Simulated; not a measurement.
# CH3BF2S (methylthiodifluoroborane): SVWN5/def2-SVP

What is the energy change on altering one bond length of CH3BF2S (methylthiodifluoroborane) at SVWN5/def2-SVP? 

The calculation is run with an electronic-structure code.

112 further runs of the same task are left out: 112 set aside as unsound or not needed. Runs told in other sessions of the task aren't counted.

### 1 Starting point

CH3BF2S has 8 atoms, charge 0, and is taken as a singlet. SMILES: `CSB(F)F`. The coordinates come from a PBE0-D4/def2-TZVP relaxation.

Bond lengths: C1–S2 1.812 Å, S2–B3 1.791 Å, B3–F4 1.320 Å, B3–F5 1.323 Å, C1–H6 1.088 Å, C1–H7 1.089 Å, C1–H8 1.088 Å. Angles: C1–S2–B3 101.2°, S2–B3–F4 119.6°, S2–B3–F5 122.5°, F4–B3–F5 117.9°, S2–C1–H6 110.8°, S2–C1–H7 106.5°, S2–C1–H8 110.8°, H6–C1–H7 109.3°, H6–C1–H8 110.0°, H7–C1–H8 109.3°.

### 2 The energy at SVWN5/def2-SVP

Contents of input.yaml:

```yaml
basis:
  gaussian:
    orbitals: def2-SVP
crystal:
  periodic: [false, false, false]
  atoms:
    - {symbol: C, position_ang: [-0.803300, 0.136900, 0.921900]}
    - {symbol: S, position_ang: [0.719300, -0.779600, 0.569900]}
    - {symbol: B, position_ang: [1.068100, -0.245300, -1.103500]}
    - {symbol: F, position_ang: [2.133800, -0.711800, -1.727700]}
    - {symbol: F, position_ang: [0.295400, 0.609600, -1.753200]}
    - {symbol: H, position_ang: [-0.637500, 1.209000, 0.840300]}
    - {symbol: H, position_ang: [-1.080700, -0.107300, 1.946100]}
    - {symbol: H, position_ang: [-1.603000, -0.168600, 0.250500]}
hamiltonian:
  xc: {name: SVWN5}
accuracy: high
output: {orbitals: {seedname: orbitals}}
```

Started as:

```
dft run input.yaml --threads 1 --pin off --max-ram 2610MiB --events-out events.jsonl --progress --plain --runs-dir runs
```

Output:

```text
Warning: RAYON_NUM_THREADS=1 ignored (pool sized by the plan → 1); use --threads N
Functional definition: SVWN5
  name "SVWN5"
  exchange = slater_x
  correlation = vwn5_c
2007 factors; integrals over basis functions are off by at most 7.5e-9 eV
mean field evaluation 1: about -17931.0015 eV, gradient 5.4e1 eV
mean field evaluation 2: about -17920.9727 eV, gradient 8.5e1 eV
mean field evaluation 4: about -17937.2923 eV, gradient 4.2e0 eV
mean field evaluation 8: about -17937.3217 eV, gradient 2.9e-1 eV
mean field evaluation 16: about -17937.3219 eV, gradient 5.1e-5 eV
mean field -17937.32191466 eV, -659.1844220102 hartree, gradient 7.9e-8 eV, S^2 0.000000; 0 other end points of the search recorded, 0 dependent functions left out
reference -17937.32191759 eV, -659.1844221181 hartree; 24, 24 occupied and 65, 65 virtual orbitals, 2007 factors
Total energy: -17937.32191759 eV, -659.1844221181 hartree
```

It took 3.9 s on 1 thread of Arm Neoverse V1, shared host; peak memory 0.21 GiB.

### 3 The distorted shape

Contents of run.yaml:

```yaml
crystal:
  periodic: [false, false, false]
  atoms:
    - {symbol: C, position_ang: [-2.082164, 0.696711, 1.670954]}
    - {symbol: S, position_ang: [-0.559564, -0.219789, 1.318954]}
    - {symbol: B, position_ang: [-0.210764, 0.314511, -0.354446]}
    - {symbol: F, position_ang: [2.133800, -0.711800, -1.727700]}
    - {symbol: F, position_ang: [-0.983464, 1.169411, -1.004146]}
    - {symbol: H, position_ang: [-1.916364, 1.768811, 1.589354]}
    - {symbol: H, position_ang: [-2.359564, 0.452511, 2.695154]}
    - {symbol: H, position_ang: [-2.881864, 0.391211, 0.999554]}
basis:
  gaussian: {orbitals: def2-SVP}
hamiltonian: {xc: {name: SVWN5}}
accuracy: high
output: {orbitals: {seedname: orbitals}}
```

Started as:

```
dft run run.yaml --threads 1 --pin off --max-ram 2610MiB --events-out events.jsonl --progress --plain --runs-dir runs
```

Output:

```text
Warning: RAYON_NUM_THREADS=1 ignored (pool sized by the plan → 1); use --threads N
[... 4 set-up lines as earlier in the session ...]
1943 factors; integrals over basis functions are off by at most 5.9e-9 eV
mean field evaluation 1: about -17919.1271 eV, gradient 6.9e1 eV
mean field evaluation 2: about -17565.2136 eV, gradient 1.9e2 eV
mean field evaluation 4: about -17924.5596 eV, gradient 4.3e1 eV
mean field evaluation 8: about -17925.5138 eV, gradient 4.9e1 eV
mean field evaluation 16: about -17930.5278 eV, gradient 1.4e-8 eV
mean field -17930.52775629 eV, -658.9347412954 hartree, gradient 1.4e-8 eV, S^2 0.000000; 0 other end points of the search recorded, 0 dependent functions left out
reference -17930.52775920 eV, -658.9347414022 hartree; 24, 24 occupied and 65, 65 virtual orbitals, 1943 factors
Total energy: -17930.52775920 eV, -658.9347414022 hartree
```

Wall time 4.2 s (1 thread of Arm Neoverse V1, shared host); peak memory 0.21 GiB.

### 4 Results

At SVWN5/def2-SVP:

| quantity | value |
| --- | --- |
| first shape: total energy | -659.18442 Eh |
| first shape: HOMO energy | -6.42 eV |
| first shape: LUMO energy | -0.68 eV |
| first shape: HOMO–LUMO gap | 5.75 eV |
| distorted shape: total energy | -658.93474 Eh |
| distorted shape: HOMO energy | -5.38 eV |
| distorted shape: LUMO energy | -4.99 eV |
| distorted shape: HOMO–LUMO gap | 0.39 eV |
| energy change with the B3–F4 bond stretched from 1.320 to 2.905 Å | 6.794 eV |

With the B3–F4 bond stretched from 1.320 to 2.905 Å the energy rises by 6.79 eV (656 kJ/mol). The first shape isn't relaxed at this level, so the change isn't measured from a minimum. A restricted reference can't describe the breaking bond well at this length.
